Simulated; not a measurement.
# Cu (hcp): from the first guess to the electronic structure

What volume does Cu (hcp) take, and is it a metal or an insulator at this level? The pressure is brought towards zero step by step, and the electronic structure follows. The run doesn't test whether this is the element's stable form.

This is Cu in the hcp structure; at room conditions it is fcc.

Computed with an electronic-structure code (DFT HSE06, scalar-relativistic, plane waves, PAW (the target; the first runs use scalar-relativistic PBE), unless a step's input says otherwise).

## Step 1: The structure to begin with

The structure is hexagonal, space group P6_3/mmc (No. 194). Conventional cell: a = 2.552 Å, b = 2.552 Å, c = 4.169 Å, α = 90.00°, β = 90.00°, γ = 120.00°. Cu (site symmetry -6m2) has 12 Cu at 2.55 Å as nearest neighbours.

Coordinates:

```cif
data_structure
_symmetry_space_group_name_H-M 'P 1'
_symmetry_Int_Tables_number 1
_cell_length_a 2.5525
_cell_length_b 2.5525
_cell_length_c 4.1691
_cell_angle_alpha 90.000
_cell_angle_beta 90.000
_cell_angle_gamma 120.000
_cell_volume 23.52
loop_
_atom_site_label
_atom_site_type_symbol
_atom_site_fract_x
_atom_site_fract_y
_atom_site_fract_z
_atom_site_occupancy
Cu1 Cu 0.33333 0.66667 0.75000 1
Cu2 Cu 0.66667 0.33333 0.25000 1
```

## Step 2: Full relaxation (PBE, 8×8×6 mesh)

Contents of input.yaml:

```yaml
crystal:
  lattice:
    - [2.5524804075, 0.0, 0.0]
    - [-1.2762402038, 2.2105128756, 0.0]
    - [0.0, 0.0, 4.1690513323]
  atoms:
    - { symbol: Cu, position: [0.3333333333, 0.6666666667, 0.75] }
    - { symbol: Cu, position: [0.6666666667, 0.3333333333, 0.25] }
basis:
  ecutwfc: 420
  ecutrho_ratio: 4
kpoints:
  mp_grid: { grid: [8, 8, 6] }
hamiltonian:
  xc: pbe
scf:
  occupations: { method: gaussian, width: 0.05 }
output:
  forces: true
  stress: true
  eigenvalues: true
relax:
  f_tol: 0.03
  max_steps: 60
  cell: { stress_tol: 0.3 }
```

Log:

```text
Warning: RAYON_NUM_THREADS=4 ignored (pool sized by the plan → 4); use --threads N
Engine: dft, aarch64-unknown-linux-gnu
Pseudopotentials: kind: paw
Pseudopotential: Cu, paw, valence charge 19, recommended cutoff 420 eV (normal), Cu.paw
Functional definition: PBE
  parameter kappa = 0.804
  parameter beta = 0.06672455060314922
  exchange = pbe_x(kappa = kappa, mu = beta*pi^2/3)
  correlation = pbe_c(beta = beta)
Crystal: 2 atoms, lattice volume = 23.523 Å³
Basis set: ecut = 420 eV, 463 PW (Γ), exchange–correlation on 36×36×60 points (8 copies of the dense FFT grid, shifted against one another)
Bands: 23, of which v1, the nominal top of the filled ones, is band 19 counted from 1 (18 counted from 0)
Symmetry: 24 space group operations
Space group: P63/mmc (ITA 194), of the structure as read, at distance tolerance 2.9e-5 Å
k-points: 40 of 384
Non-local potential: Cu, projectors of the file, l = 0: 3, l = 1: 2, l = 2: 3, l = 3: 1
PAW form: soft (Blöchl's): semilocal exchange-correlation on the pseudo side does not see the compensation charge
PAW one-centre angular grid: Cu, 590 points (default); XC on 64 Gauss nodes
Initial density: superposition of atomic densities (neutral atoms: chi_scale 0, normalization atom), corrected by the library's trained network
Initial wavefunctions: pseudopotential atomic-orbital guess
Functional: x = pbe(κ = 0.804, μ = 0.2195149727645171), c = pbe(β = 0.06672455060314922)
SCF iter   1: F=—  HF=-13250.299875 eV  |F-HF|=—  |Δ(HF+E_count)|=         —  Δρ=1.59e-3  dr2=2.16e-4  ethr=1.77e-3  ⟨swp⟩=5.5  Hψ=3481  notcnv=0
preconditioner: auto → none  [insulator: Δε(μ)=0.104 eV  Ē_g=10.853 eV  σ=0.050 eV  W_gap=0.75  n_scr=8 (ndim 8)  ℏωp=35.9 eV  f_vac=0.000  D(μ)=1.22/eV (n_scr^D=10)  ε∞_Penn≈11.9]
SCF iter   2: F=—  HF=-13250.300255 eV  |F-HF|=—  |Δ(HF+E_count)|=   3.80e-4  Δρ=7.99e-4  dr2=4.95e-5  ethr=5.69e-7  ⟨swp⟩=2.7  Hψ=2181  notcnv=0
SCF iter   3: F=—  HF=-13250.300297 eV  |F-HF|=—  |Δ(HF+E_count)|=   4.20e-5  Δρ=2.93e-4  dr2=9.98e-6  ethr=1.30e-7  ⟨swp⟩=2.0  Hψ=1355  notcnv=0
SCF iter   4: F=—  HF=-13250.300295 eV  |F-HF|=—  |Δ(HF+E_count)|=   2.37e-6  Δρ=3.25e-5  dr2=7.16e-8  ethr=2.63e-8  ⟨swp⟩=2.0  Hψ=1323  notcnv=0
iter 5 did not close the SCF: its close was put off for the readings that it lacked (scf_convergence_deferred on its scf_iter line)
SCF iter   5: F=-13250.300295 eV  HF=-13250.300295 eV  |F-HF|=1.31e-8  |Δ(HF+E_count)|=   1.02e-7  Δρ=1.16e-5  dr2=9.38e-9  ethr=1.88e-10  ⟨swp⟩=2.0  Hψ=1402  notcnv=0
SCF iter   6: F=-13250.300295 eV  HF=-13250.300295 eV  |F-HF|=1.27e-11  |Δ(HF+E_count)|=   1.46e-8  Δρ=3.66e-7  dr2=1.12e-11  ethr=2.47e-11  ⟨swp⟩=2.5  Hψ=3012  notcnv=0
SCF 1 converged in 6 iterations: F = -13250.300295 eV  dr2 = 1.12e-11
relax step   1: F+E_penalty+E_count = -13250.30029468 eV  Δ(F+E_penalty+E_count) = +0.000e0 eV  max|allowed force component| = 2.313e-17 eV/Å  Δτ_max = 0.0000 Å  P = +2.688 GPa  Ω = 23.523 Å³  (6 SCF iters, dr2 threshold 1.00e-7 eV, accepted)
Crystal: 2 atoms, lattice volume = 23.740 Å³
Initial density: handed on by an earlier stage of this run
Initial wavefunctions: those handed on with the density
iter 1 solved again at ethr=4.52e-6 eV; its pass at ethr=3.10e-3 eV (dr2=1.72e-3 eV) is discarded
SCF iter   1: F=—  HF=-13250.303937 eV  |F-HF|=—  |Δ(HF+E_count)|=         —  Δρ=3.48e-3  dr2=1.84e-3  ethr=4.52e-6  ⟨swp⟩=2.3  Hψ=4395  notcnv=0
preconditioner: auto → none  [insulator: Δε(μ)=0.095 eV  Ē_g=10.790 eV  σ=0.050 eV  W_gap=0.74  n_scr=8 (ndim 8)  ℏωp=35.7 eV  f_vac=0.000  D(μ)=1.25/eV (n_scr^D=10)  ε∞_Penn≈12.0]
SCF iter   2: F=—  HF=-13250.303556 eV  |F-HF|=—  |Δ(HF+E_count)|=   3.80e-4  Δρ=3.08e-4  dr2=8.53e-6  ethr=4.52e-6  ⟨swp⟩=2.1  Hψ=1286  notcnv=0
SCF iter   3: F=—  HF=-13250.303520 eV  |F-HF|=—  |Δ(HF+E_count)|=   3.64e-5  Δρ=2.15e-4  dr2=9.04e-6  ethr=2.24e-8  ⟨swp⟩=2.0  Hψ=1685  notcnv=0
iter 4 did not close the SCF: its close was put off for the readings that it lacked (scf_convergence_deferred on its scf_iter line)
SCF iter   4: F=-13250.303518 eV  HF=-13250.303518 eV  |F-HF|=9.48e-8  |Δ(HF+E_count)|=   2.24e-6  Δρ=2.61e-5  dr2=4.01e-8  ethr=2.24e-8  ⟨swp⟩=2.2  Hψ=1239  notcnv=0
iter 5 did not close the SCF: its close was put off for the readings that it lacked (scf_convergence_deferred on its scf_iter line)
SCF iter   5: F=-13250.303518 eV  HF=-13250.303518 eV  |F-HF|=1.81e-9  |Δ(HF+E_count)|=   1.16e-7  Δρ=3.19e-6  dr2=1.43e-9  ethr=1.05e-10  ⟨swp⟩=2.0  Hψ=1683  notcnv=0
SCF iter   6: F=-13250.303518 eV  HF=-13250.303518 eV  |F-HF|=0.00e0  |Δ(HF+E_count)|=  3.29e-10  Δρ=2.50e-7  dr2=5.17e-12  ethr=3.77e-12  ⟨swp⟩=1.4  Hψ=2435  notcnv=0
SCF 2 converged in 6 iterations: F = -13250.303518 eV  dr2 = 5.17e-12
relax step   2: F+E_penalty+E_count = -13250.30351780 eV  Δ(F+E_penalty+E_count) = -3.223e-3 eV  max|allowed force component| = 2.602e-17 eV/Å  Δτ_max = 0.0000 Å  P = +1.317 GPa  Ω = 23.740 Å³  energy of the carried Pulay correction = -1.705e-4 eV  (6 SCF iters, dr2 threshold 2.00e-7 eV, accepted)
Crystal: 2 atoms, lattice volume = 23.955 Å³
iter 1 solved again at ethr=4.43e-6 eV; its pass at ethr=3.10e-3 eV (dr2=1.68e-3 eV) is discarded
SCF iter   1: F=—  HF=-13250.305016 eV  |F-HF|=—  |Δ(HF+E_count)|=         —  Δρ=3.43e-3  dr2=1.80e-3  ethr=4.43e-6  ⟨swp⟩=2.1  Hψ=4435  notcnv=0
preconditioner: auto → none  [insulator: Δε(μ)=0.090 eV  Ē_g=10.709 eV  σ=0.050 eV  W_gap=0.73  n_scr=8 (ndim 8)  ℏωp=35.6 eV  f_vac=0.000  D(μ)=1.29/eV (n_scr^D=10)  ε∞_Penn≈12.0]
SCF iter   2: F=—  HF=-13250.304644 eV  |F-HF|=—  |Δ(HF+E_count)|=   3.72e-4  Δρ=3.10e-4  dr2=9.02e-6  ethr=4.43e-6  ⟨swp⟩=2.1  Hψ=1277  notcnv=0
SCF iter   3: F=—  HF=-13250.304615 eV  |F-HF|=—  |Δ(HF+E_count)|=   2.91e-5  Δρ=2.18e-4  dr2=9.26e-6  ethr=2.37e-8  ⟨swp⟩=2.0  Hψ=1685  notcnv=0
iter 4 did not close the SCF: its close was put off for the readings that it lacked (scf_convergence_deferred on its scf_iter line)
SCF iter   4: F=-13250.304613 eV  HF=-13250.304613 eV  |F-HF|=8.87e-8  |Δ(HF+E_count)|=   2.22e-6  Δρ=2.59e-5  dr2=4.13e-8  ethr=2.37e-8  ⟨swp⟩=2.2  Hψ=1192  notcnv=0
iter 5 did not close the SCF: its close was put off for the readings that it lacked (scf_convergence_deferred on its scf_iter line)
SCF iter   5: F=-13250.304613 eV  HF=-13250.304613 eV  |F-HF|=1.60e-9  |Δ(HF+E_count)|=   1.08e-7  Δρ=2.93e-6  dr2=1.19e-9  ethr=1.09e-10  ⟨swp⟩=2.0  Hψ=1683  notcnv=0
SCF iter   6: F=-13250.304613 eV  HF=-13250.304613 eV  |F-HF|=1.82e-12  |Δ(HF+E_count)|=  2.75e-10  Δρ=2.83e-7  dr2=6.77e-12  ethr=3.12e-12  ⟨swp⟩=1.4  Hψ=2426  notcnv=0
SCF 3 converged in 6 iterations: F = -13250.304613 eV  dr2 = 6.77e-12
relax step   3: F+E_penalty+E_count = -13250.30461292 eV  Δ(F+E_penalty+E_count) = -1.095e-3 eV  max|allowed force component| = 9.252e-18 eV/Å  Δτ_max = 0.0000 Å  P = +0.046 GPa  Ω = 23.955 Å³  energy of the carried Pulay correction = -3.368e-4 eV  (6 SCF iters, dr2 threshold 2.00e-7 eV, accepted)
Initial wavefunctions: pseudopotential atomic-orbital guess (no wavefunctions were taken with the density)
iter 1 solved again at ethr=1.24e-9 eV; its pass at ethr=3.10e-3 eV (dr2=4.71e-7 eV) is discarded
SCF iter   1: F=—  HF=-13250.304882 eV  |F-HF|=—  |Δ(HF+E_count)|=         —  Δρ=2.44e-4  dr2=3.50e-7  ethr=1.24e-9  ⟨swp⟩=3.9  Hψ=6448  notcnv=0
preconditioner: auto → none  [insulator: Δε(μ)=0.092 eV  Ē_g=10.691 eV  σ=0.050 eV  W_gap=0.74  n_scr=8 (ndim 8)  ℏωp=35.6 eV  f_vac=0.000  D(μ)=1.27/eV (n_scr^D=10)  ε∞_Penn≈12.1]
SCF iter   2: F=—  HF=-13250.304906 eV  |F-HF|=—  |Δ(HF+E_count)|=   2.41e-5  Δρ=1.23e-4  dr2=1.41e-7  ethr=9.22e-10  ⟨swp⟩=2.0  Hψ=1324  notcnv=0
SCF iter   3: F=—  HF=-13250.304916 eV  |F-HF|=—  |Δ(HF+E_count)|=   1.00e-5  Δρ=2.24e-5  dr2=2.58e-8  ethr=3.72e-10  ⟨swp⟩=2.3  Hψ=1186  notcnv=0
iter 4 did not close the SCF: its close was put off for the readings that it lacked (scf_convergence_deferred on its scf_iter line)
SCF iter   4: F=-13250.304916 eV  HF=-13250.304916 eV  |F-HF|=8.30e-9  |Δ(HF+E_count)|=   1.91e-7  Δρ=3.55e-6  dr2=1.29e-10  ethr=6.79e-11  ⟨swp⟩=2.0  Hψ=1328  notcnv=0
iter 5 did not close the SCF: its close was put off for the readings that it lacked (scf_convergence_deferred on its scf_iter line)
SCF iter   5: F=-13250.304916 eV  HF=-13250.304916 eV  |F-HF|=1.82e-12  |Δ(HF+E_count)|=   8.31e-9  Δρ=1.44e-7  dr2=2.82e-12  ethr=1.00e-12  ⟨swp⟩=1.4  Hψ=938  notcnv=0
SCF iter   6: F=-13250.304916 eV  HF=-13250.304916 eV  |F-HF|=1.82e-12  |Δ(HF+E_count)|=  3.64e-12  Δρ=1.94e-8  dr2=7.35e-15  ethr=1.00e-12  ⟨swp⟩=2.0  Hψ=2395  notcnv=0
SCF 4 converged in 6 iterations: F = -13250.304916 eV  dr2 = 7.35e-15
relax step   4: F+E_penalty+E_count = -13250.30491603 eV  Δ(F+E_penalty+E_count) = -3.031e-4 eV  max|allowed force component| = 2.776e-17 eV/Å  Δτ_max = 0.0000 Å  P = +0.026 GPa  Ω = 23.955 Å³  stress off target by 6.34e-2 GPa  SCF on the basis re-selected at this cell (its energy is not comparable with the rows above)  (6 SCF iters)
basis re-selected at this cell: Δ(F+E_penalty+E_count) = -3.031e-4 eV, ΔP = -0.020 GPa vs the last step (what re-selecting the basis moved, of the pressure what is left beyond the Pulay correction that the steps carried, after the strain that the cell walked since its last selection, with what the two solves' SCF thresholds leave and, on support functions, any second-order correction that the steps lacked; it is no measure of the basis error at this ecutwfc). This SCF's stress stands 6.34e-2 GPa from its target on what of the cell is left free (relax.cell.stress_tol is 3.00e-1 GPa) and its largest allowed force component is 2.78e-17 eV/Å (relax.f_tol is 3.00e-2 eV/Å): within both
SCF converged after 6 iterations
Free energy (F): -13250.304916 eV
Harris-Foulkes:  -13250.304916 eV  (|F-HF|=1.82e-12)
Internal energy: -13250.303327 eV  (E = F + TS)
E sigma→0 (E₀):  -13250.304121 eV
Entropy (-TS):   -0.001589 eV (-0.795 meV/atom)
Fermi energy:    16.427181 eV
--- Per-component energies (eV) ---
  E_band       = -728.505676
  E_kinetic    = 599.557807
  E_local      = -8153.282279  (includes V_loc(G=0)·N_el)
  E_nonlocal   = 779.947035
  E_hartree    = 3590.177516
  E_xc         = -178.924979
  E_vxc        = -230.885896  (∫ρ·V_xc dr)
  E_paw        = -3326.033802  (= ΣΔE_a)
  E_vpaw       = -904.197911  (= ΣTr[D̂ρ^β])
  E_aug_tail   = 0.000537  (compensation charges beyond the density's cutoff)
  E_ewald      = -6561.745162
  E_smearing   = -0.001589  (= −TS)
  E_closure    = -0.000000  (closes the sum)
  Σ components = -13250.304916   (vs F -13250.304916, Δ=0.00e0)
--- Forces (eV/Å), atoms counted from 1 ---
  atom   1  Cu     0.00000000    -0.00000000    -0.00000000
  atom   2  Cu    -0.00000000     0.00000000     0.00000000
  max |Σ_I F_I| component: 4.63e-18 eV/Å
--- Stress (GPa, compression-positive) ---
        0.063369       0.000000      -0.000000
        0.000000       0.063369      -0.000000
       -0.000000      -0.000000      -0.048864
  P = ⅓ Tr σ = 0.0260 GPa (0.260 kbar)
--- Band table (eV; the first three rows and the last of 40) ---
  k-point 0: bands = ["-96.0708", "-96.0573", "-53.4904", "-53.4027", "-53.4027", "-53.3864", "-53.3864", "-53.3858", "7.1637", "11.4750", "13.5358", "13.5631", "13.5631", "13.7754", "13.7754", "14.0240", "14.0240", "14.7882", "14.7882", "15.5430", "20.2777", "37.5749", "37.6577"]
  k-point 1: bands = ["-96.0699", "-96.0583", "-53.4835", "-53.4016", "-53.4016", "-53.3929", "-53.3875", "-53.3875", "7.4173", "11.3084", "13.4866", "13.5177", "13.5177", "13.7254", "13.7254", "14.1362", "14.1362", "14.5625", "14.7745", "14.7745", "21.9159", "37.5118", "37.6817"]
  k-point 2: bands = ["-96.0675", "-96.0608", "-53.4644", "-53.4121", "-53.3986", "-53.3986", "-53.3905", "-53.3905", "8.1578", "10.5569", "13.3684", "13.4787", "13.4787", "13.5232", "13.6141", "13.6141", "14.3568", "14.3568", "14.7102", "14.7102", "25.1588", "33.2090", "37.8149"]
  k-point 39: bands = ["-96.0552", "-96.0552", "-53.4721", "-53.4721", "-53.4415", "-53.4415", "-53.4068", "-53.4068", "12.3488", "12.3488", "12.9179", "12.9179", "13.2953", "13.2953", "14.1061", "14.1061", "14.8309", "14.8309", "19.4747", "19.4747", "21.8226", "21.8226", "24.6137"]
--- Relaxed structure (3 steps of the walk, 3 accepted, 1 SCFs on fresh bases) ---
  F+E_penalty+E_count = -13250.30491603 eV   max|allowed force component| = 2.776e-17 eV/Å   (the final SCF, on the basis selected at the relaxed cell)
  cell:  # Å, volume = 23.9549 Å³
    - [2.576247991859318, 2.91362398500671e-11, 0.0]
    - [-1.2881239959548918, 2.2310962073842466, 0.0]
    - [0.0, 0.0, 4.167624786159583]
  atoms:
    - { symbol: Cu, position: [0.3333333333333333, 0.6666666666666666, 0.7500000000000001] }
    - { symbol: Cu, position: [0.6666666666666665, 0.3333333333333333, 0.25000000000000006] }
```

It took 1.7 s on 4 threads of an Arm CPU, shared host; peak memory 0.3 GiB.

How the relaxation went:

| step | energy from step 1 (meV/atom) | largest force component (eV/Å) | pressure (GPa) | volume (Å³/atom) |
| --- | --- | --- | --- | --- |
| 1 | 0.0 | 0.000 | 2.69 | 11.761 |
| 2 | -1.6 | 0.000 | 1.32 | 11.870 |
| 3 | -2.2 | 0.000 | 0.05 | 11.977 |
| 4 | -2.3 | 0.000 | 0.03 | 11.977 |

Step 1 is the start. Step 4 repeats the geometry before it on a plane-wave basis chosen anew for the final cell, which shifts the energy by -0.2 meV/atom.

Result: volume 11.977 Å³/atom, pressure 0.03 GPa, no gap.

## Step 3: First run at HSE06

Contents of input.yaml:

```yaml
crystal:
  lattice:
    - [2.5762479919, 0.0, 0.0]
    - [-1.288123996, 2.2310962074, 0.0]
    - [0.0, 0.0, 4.1676247862]
  atoms:
    - { symbol: Cu, position: [0.3333333333, 0.6666666667, 0.75] }
    - { symbol: Cu, position: [0.6666666667, 0.3333333333, 0.25] }
basis:
  ecutwfc: 420
  ecutrho_ratio: 4
kpoints:
  mp_grid: { grid: [10, 10, 6] }
hamiltonian:
  xc: hse06
scf:
  occupations: { method: gaussian, width: 0.05 }
output:
  forces: true
  stress: true
  eigenvalues: true
```

Log (excerpt; [...] marks lines left out):

```text
Warning: output.stress: scf.convergence.dr2_threshold = 1e-7 eV (the SCF's general default) is looser than the 2e-10 eV advised for a printed stress (1e-10 eV for each atom of the cell: 2). What an SCF threshold leaves in a stress goes as its square root, and in the free energy as the [...]
Warning: output.stress: scf.exx.energy_threshold = 1e-6 eV is looser than the 2e-8 eV advised for a stress under a hybrid functional (1e-8 eV for each atom of the cell: 2). Every SCF of the exchange loop can meet its threshold on dr2 while the loop round them stops early: no threshold on [...]
Warning: RAYON_NUM_THREADS=4 ignored (pool sized by the plan → 4); use --threads N
[...]
Pseudopotentials: kind: paw
Pseudopotential: Cu, paw, valence charge 19, recommended cutoff 420 eV (normal), Cu.paw
Functional definition: HSE06
[...]
Crystal: 2 atoms, lattice volume = 23.955 Å³
Basis set: ecut = 420 eV, 463 PW (Γ), exchange–correlation on 36×36×60 points (8 copies of the dense FFT grid, shifted against one another)
Bands: 23, of which v1, the nominal top of the filled ones, is band 19 counted from 1 (18 counted from 0)
Symmetry: 24 space group operations
[...]
Frozen-core exchange: fock
[...]
SCF iter   2: F=-13248.310136 eV  HF=-13248.310136 eV  |F-HF|=2.40e-10  |Δ(HF+E_count)|=   3.11e-9  Δρ=2.13e-6  dr2=6.09e-10  ethr=1.93e-11  ⟨swp⟩=3.5  Hψ=3191  notcnv=0
[...]
hybrid outer 3: dexx = +7.803e-10 eV, tail = 1.76e-9 eV, Δε = 1.68e-4 eV (about 4.25e-5 eV left of the loop's levels), ΔF = 1.85e-17 eV/Å (tail 2.38e-4)
hybrid SCF converged: 3 outer / 14 inner (+6 warm-up), last move |dexx| = 7.80e-10 eV, tail = 1.76e-9 eV
Stability not checked: this state was not tested for a lower state beside it, because the functional holds exact exchange (a hybrid, or Hartree-Fock), whose exchange loop this test does not read (fock_operator; see scf.lower_state_search)
Free energy (F): -13248.310136 eV
Frozen-core exchange: fock
[...]
E sigma→0 (E₀):  -13248.309791 eV
Entropy (-TS):   -0.000690 eV (-0.345 meV/atom)
Fermi energy:    16.001919 eV
[...]
--- Forces (eV/Å), atoms counted from 1 ---
  atom   1  Cu    -0.00000000     0.00000000    -0.00000000
  atom   2  Cu     0.00000000    -0.00000000     0.00000000
[...]
--- Stress (GPa, compression-positive) ---
        0.450419      -0.000000      -0.000000
       -0.000000       0.450419      -0.000000
       -0.000000      -0.000000       1.044287
  P = ⅓ Tr σ = 0.6484 GPa (6.484 kbar)
--- Band table (eV; the first three rows and the last of 56) ---
[... band rows left out ...]
[...]
```

Wall time 26 s (4 threads of an Arm CPU, shared host); peak memory 1.6 GiB.

Read off: volume 11.977 Å³/atom, pressure 0.65 GPa, metallic.

## Step 4: Stepping to 12.029 Å³/atom, shape and atoms relaxed

input.yaml, as its differences from that of step 3:

```diff
@@ -2,5 +2,5 @@
   lattice:
-    - [2.5762479919, 0.0, 0.0]
-    - [-1.288123996, 2.2310962074, 0.0]
-    - [0.0, 0.0, 4.1676247862]
+    - [2.5799546019, 0.0, 0.0]
+    - [-1.289977301, 2.2343062258, 0.0]
+    - [0.0, 0.0, 4.1736210101]
   atoms:
@@ -21 +21,5 @@
   eigenvalues: true
+relax:
+  f_tol: 0.01
+  max_steps: 40
+  cell: { stress_tol: 0.1, fix: [volume] }
```

Log (excerpt; [...] marks lines left out):

```text
Warning: RAYON_NUM_THREADS=4 ignored (pool sized by the plan → 4); use --threads N
[...]
Pseudopotentials: kind: paw
Pseudopotential: Cu, paw, valence charge 19, recommended cutoff 420 eV (normal), Cu.paw
Functional definition: HSE06
[...]
Crystal: 2 atoms, lattice volume = 24.058 Å³
Basis set: ecut = 420 eV, 463 PW (Γ), exchange–correlation on 36×36×60 points (8 copies of the dense FFT grid, shifted against one another)
Bands: 23, of which v1, the nominal top of the filled ones, is band 19 counted from 1 (18 counted from 0)
Symmetry: 24 space group operations
Space group: P63/mmc (ITA 194), of the structure as read, at distance tolerance 2.9e-5 Å
k-points: 56 of 600
[...]
SCF iter   1: F=—  HF=-13250.315669 eV  |F-HF|=—  |Δ(HF+E_count)|=         —  Δρ=1.77e-3  dr2=2.98e-4  ethr=1.77e-3  ⟨swp⟩=8.3  Hψ=5570  notcnv=0
[...]
Frozen-core exchange: fock
[...]
Fermi energy:    15.920183 eV
[...]
--- Forces (eV/Å), atoms counted from 1 ---
  atom   1  Cu     0.00000000     0.00000000     0.00000000
  atom   2  Cu    -0.00000000    -0.00000000     0.00000000
[...]
--- Stress (GPa, compression-positive) ---
        0.089383      -0.000000       0.000000
       -0.000000       0.089383       0.000000
        0.000000       0.000000       0.081775
  P = ⅓ Tr σ = 0.0868 GPa (0.868 kbar)
--- Band table (eV; the first three rows and the last of 56) ---
[... band rows left out ...]
[...]
--- Relaxed structure (3 steps of the walk, 3 accepted, 1 SCFs on fresh bases) ---
  F+E_penalty+E_count = -13248.31046764 eV   max|allowed force component| = 5.320e-17 eV/Å   (the final SCF, on the basis selected at the relaxed cell)
  cell:  # Å, volume = 24.0585 Å³
    - [2.577520131396561, 2.8840267546915364e-11, 0.0]
    - [-1.2887600657232567, 2.232197912540806, 0.0]
    - [0.0, 0.0, 4.181508712167863]
  atoms:
    - { symbol: Cu, position: [0.33333333333333326, 0.6666666666666666, 0.75] }
    - { symbol: Cu, position: [0.6666666666666665, 0.3333333333333333, 0.24999999999999997] }
```

Wall time 89 s (4 threads of an Arm CPU, shared host); peak memory 1.7 GiB.

The steps of the relaxation:

| step | energy from step 1 (meV/atom) | largest force component (eV/Å) | pressure (GPa) | volume (Å³/atom) |
| --- | --- | --- | --- | --- |
| 1 | 0.0 | 0.000 | 0.10 | 12.029 |
| 2 | 0.0 | 0.000 | 0.09 | 12.029 |
| 3 | 0.0 | 0.000 | 0.09 | 12.029 |
| 4 | 0.0 | 0.000 | 0.09 | 12.029 |

Step 1 is the start. Step 4 repeats the geometry before it on a plane-wave basis chosen anew for the final cell, which leaves the energy as it was. The run keeps the 24 symmetry operations that it found, so it can't reach a distortion that breaks them.

Read off: volume 12.029 Å³/atom, pressure 0.09 GPa, a metal on this mesh.

## Step 5: The way to zero pressure

| step | level | mesh | relaxed | volume (Å³/atom) | pressure (GPa) |
| --- | --- | --- | --- | --- | --- |
| 2 | PBE | 8×8×6 | all | 11.977 | 0.03 |
| 3 | HSE06 | 10×10×6 | nothing | 11.977 | 0.65 |
| 4 | HSE06 | 10×10×6 | shape, atoms | 12.029 | 0.09 |

The cell before and after:

| cell as typed | before | after | change |
| --- | --- | --- | --- |
| a (Å) | 2.552 | 2.578 | +1.0 % |
| b (Å) | 2.552 | 2.578 | +1.0 % |
| c (Å) | 4.169 | 4.182 | +0.3 % |
| volume (Å³/atom) | 11.761 | 12.029 | +2.3 % |
| shortest distance (Å) | 2.552 | 2.566 | +0.5 % |
| space group | P6_3/mmc | P6_3/mmc | same |

(Continued in part 2 of 2.)
